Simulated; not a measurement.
# YbS (WC type): response to moved atoms and strain

Aim: move atoms of YbS (WC type) or strain its cell, and read the forces, the stress and the rise in energy. The start comes from a prototype table, not from a measured structure.

Method: DFT PBEsol, scalar-relativistic, plane waves, PAW.

### Step 1. The system as given

It takes space group P-6m2 (No. 187, hexagonal). Conventional cell: a = 3.764 Å, b = 3.764 Å, c = 3.498 Å, α = 90.00°, β = 90.00°, γ = 120.00°. Around Yb (site symmetry -6m2) lie 6 S at 2.79 Å. S (site symmetry -6m2) has 6 Yb at 2.79 Å as nearest neighbours.

Structure file:

```
Yb S
1.0
     3.76351    0.00000    0.00000
    -1.88176    3.25930    0.00000
     0.00000    0.00000    3.49753
Yb S
1 1
Direct
  0.00000 0.00000 0.00000
  0.66667 0.33333 0.50000
```

An earlier run at PBEsol left this cell at 21.451 Å³/atom and -0.02 GPa (10×10×8 mesh).

The changes: atom 1 (Yb) moved 0.02 Å along z; strain e5 = -0.02, atoms carried along.

### Step 2. Atom 1 (Yb) moved 0.02 Å along z

File input.yaml:

```yaml
crystal:
  lattice:
    - [3.7635127831, 0.0, 0.0]
    - [-1.8817563916, 3.2592976776, 0.0]
    - [0.0, 0.0, 3.4975346736]
  atoms:
    - { symbol: Yb, position: [0.0, 0.0, 0.0057183136] }
    - { symbol: S, position: [0.6666666667, 0.3333333333, 0.5] }
basis:
  ecutwfc: 420
  ecutrho_ratio: 4
kpoints:
  mp_grid: { grid: [10, 10, 8] }
hamiltonian:
  xc: pbesol
scf:
  occupations: { method: gaussian, width: 0.05 }
output:
  forces: true
  stress: true
  eigenvalues: true
```

Standard output, cut to the lines that bear on the results:

```text
Warning: RAYON_NUM_THREADS=4 ignored (pool sized by the plan → 4); use --threads N
[...]
Pseudopotentials: kind: paw
Pseudopotential: Yb, paw, valence charge 24, recommended cutoff 420 eV (normal), Yb.paw
Pseudopotential: S, paw, valence charge 6, recommended cutoff 420 eV (normal), S.paw
Functional definition: PBEsol
[...]
Crystal: 2 atoms, lattice volume = 42.902 Å³
Basis set: ecut = 420 eV, 851 PW (Γ), exchange–correlation on 54×54×48 points (8 copies of the dense FFT grid, shifted against one another)
Bands: 19, of which v1, the nominal top of the filled ones, is band 15 counted from 1 (14 counted from 0)
Symmetry: 6 space group operations
Space group: P3m1 (ITA 156), of the structure as read, at distance tolerance 3.5e-5 Å
k-points: 94 of 800 (time reversal used)
[...]
SCF iter   1: F=—  HF=-14565.316924 eV  |F-HF|=—  |Δ(HF+E_count)|=         —  Δρ=7.63e-3  dr2=3.32e-2  ethr=1.77e-3  ⟨swp⟩=5.5  Hψ=9027  notcnv=0
[...]
SCF iter   8: F=-14565.306197 eV  HF=-14565.306197 eV  |F-HF|=4.48e-8  |Δ(HF+E_count)|=   3.14e-8  Δρ=3.99e-6  dr2=5.00e-9  ethr=2.81e-10  ⟨swp⟩=5.6  Hψ=8698  notcnv=0
[...]
SCF converged after 8 iterations
Free energy (F): -14565.306197 eV
[...]
E sigma→0 (E₀):  -14565.305338 eV
Entropy (-TS):   -0.001719 eV (-0.859 meV/atom)
Fermi energy:    12.801217 eV
[...]
--- Forces (eV/Å), atoms counted from 1 ---
  atom   1  Yb     0.00000000     0.00000000    -0.07519111
  atom   2  S      0.00000000     0.00000000     0.07518999
[...]
--- Stress (GPa, compression-positive) ---
       -0.006706      -0.000000      -0.000000
        0.000000      -0.006706       0.000000
       -0.000000       0.000000      -0.007756
  P = ⅓ Tr σ = -0.0071 GPa (-0.071 kbar)
--- Band table (eV; the first three rows and the last of 94) ---
  k-point 0: bands = ["-38.5936", "-10.9552", "-10.9552", "-10.8427", "-1.4506", "9.6704", "9.6704", "10.3460", "12.3302", "12.4405", "12.5604", "12.5604", "12.5694", "12.5694", "12.6307", "12.8131", "14.1769", "17.4016", "17.4016"]
[...]
```

Run time: 4.5 s. Hardware: 4 threads of an Arm CPU, shared host; peak memory 0.4 GiB.

This gives: volume 21.451 Å³/atom, pressure -0.01 GPa, a metal on this mesh.

Forces on the atoms, as numbers:

| atom | x (eV/Å) | y (eV/Å) | z (eV/Å) |
| --- | --- | --- | --- |
| Yb1 | 0.000 | 0.000 | -0.075 |
| S2 | 0.000 | 0.000 | 0.075 |

### Step 3. Strain e5 = -0.02, atoms carried along

File input.yaml:

```yaml
crystal:
  lattice:
    - [3.7635127831, 0.0, -0.0376351278]
    - [-1.8817563916, 3.2592976776, 0.0188175639]
    - [-0.0349753467, 0.0, 3.4975346736]
  atoms:
    - { symbol: Yb, position: [0.0, 0.0, 0.0] }
    - { symbol: S, position: [0.6666666667, 0.3333333333, 0.5] }
basis:
  ecutwfc: 420
  ecutrho_ratio: 4
kpoints:
  mp_grid: { grid: [10, 10, 8] }
hamiltonian:
  xc: pbesol
scf:
  occupations: { method: gaussian, width: 0.05 }
output:
  forces: true
  stress: true
  eigenvalues: true
```

Standard output, cut to the lines that bear on the results:

```text
Warning: RAYON_NUM_THREADS=4 ignored (pool sized by the plan → 4); use --threads N
[...]
[... 4 set-up lines as earlier in the session ...]
[...]
Crystal: 2 atoms, lattice volume = 42.898 Å³
Basis set: ecut = 420 eV, 855 PW (Γ), exchange–correlation on 54×54×48 points (8 copies of the dense FFT grid, shifted against one another)
Bands: 19, of which v1, the nominal top of the filled ones, is band 15 counted from 1 (14 counted from 0)
Symmetry: 2 space group operations
Space group: C2 (ITA 5), of the structure as read, at distance tolerance 3.5e-5 Å
k-points: 227 of 800 (time reversal used)
[...]
SCF iter   1: F=—  HF=-14565.315799 eV  |F-HF|=—  |Δ(HF+E_count)|=         —  Δρ=7.60e-3  dr2=3.30e-2  ethr=1.77e-3  ⟨swp⟩=5.5  Hψ=22101  notcnv=0
[...]
SCF iter   7: F=-14565.305216 eV  HF=-14565.305216 eV  |F-HF|=6.47e-8  |Δ(HF+E_count)|=   1.62e-8  Δρ=4.84e-6  dr2=8.56e-9  ethr=3.33e-10  ⟨swp⟩=7.0  Hψ=23927  notcnv=0
[...]
SCF converged after 7 iterations
Free energy (F): -14565.305216 eV
[...]
E sigma→0 (E₀):  -14565.304351 eV
Entropy (-TS):   -0.001730 eV (-0.865 meV/atom)
Fermi energy:    12.803169 eV
[...]
--- Forces (eV/Å), atoms counted from 1 ---
  atom   1  Yb     0.00000000    -0.00590686    -0.00000000
  atom   2  S     -0.00000000     0.00593246    -0.00000000
[...]
--- Stress (GPa, compression-positive) ---
        0.024666       0.000000       0.647661
        0.000000       0.005125       0.000000
        0.647659       0.000000       0.023363
  P = ⅓ Tr σ = 0.0177 GPa (0.177 kbar)
--- Band table (eV; the first three rows and the last of 227) ---
  k-point 0: bands = ["-38.5917", "-10.9540", "-10.9534", "-10.8408", "-1.4499", "9.6702", "9.6709", "10.3514", "12.3313", "12.4423", "12.5629", "12.5632", "12.5702", "12.5706", "12.6328", "12.8123", "14.1770", "17.3984", "17.4012"]
[...]
```

Run time: 8.6 s. Hardware: 4 threads of an Arm CPU, shared host; peak memory 0.49 GiB.

In short: volume 21.449 Å³/atom, pressure 0.02 GPa, no gap.

### Step 4. Results

| change | change of free energy (meV/atom) | largest force (eV/Å) | largest change of stress (GPa) |
| --- | --- | --- | --- |
| atom 1 (Yb) moved 0.02 Å along z | 0.38 | 0.075 | 0.01 |
| strain e5 = -0.02, atoms carried along | 0.87 | 0.006 | 0.65 |

Moving atom 1 by 0.02 Å meets a restoring force of 0.075 eV/Å along the move, a force constant of about 3.8 eV/Å². The strain e5 = -0.02 changes that stress component by +0.65 GPa (compression positive), a ratio of 32 GPa; that is a secant over a finite strain with the atoms carried along, not the elastic constant. No change lowers the energy by more than 0.5 meV/atom; other distortions weren't tried. Spin polarisation wasn't allowed in this run. Without a U the filled Yb 4f bands lie too high, so the metal holds for this level alone. Spin–orbit coupling is left out, though the cell holds Yb; it splits the 4f levels.
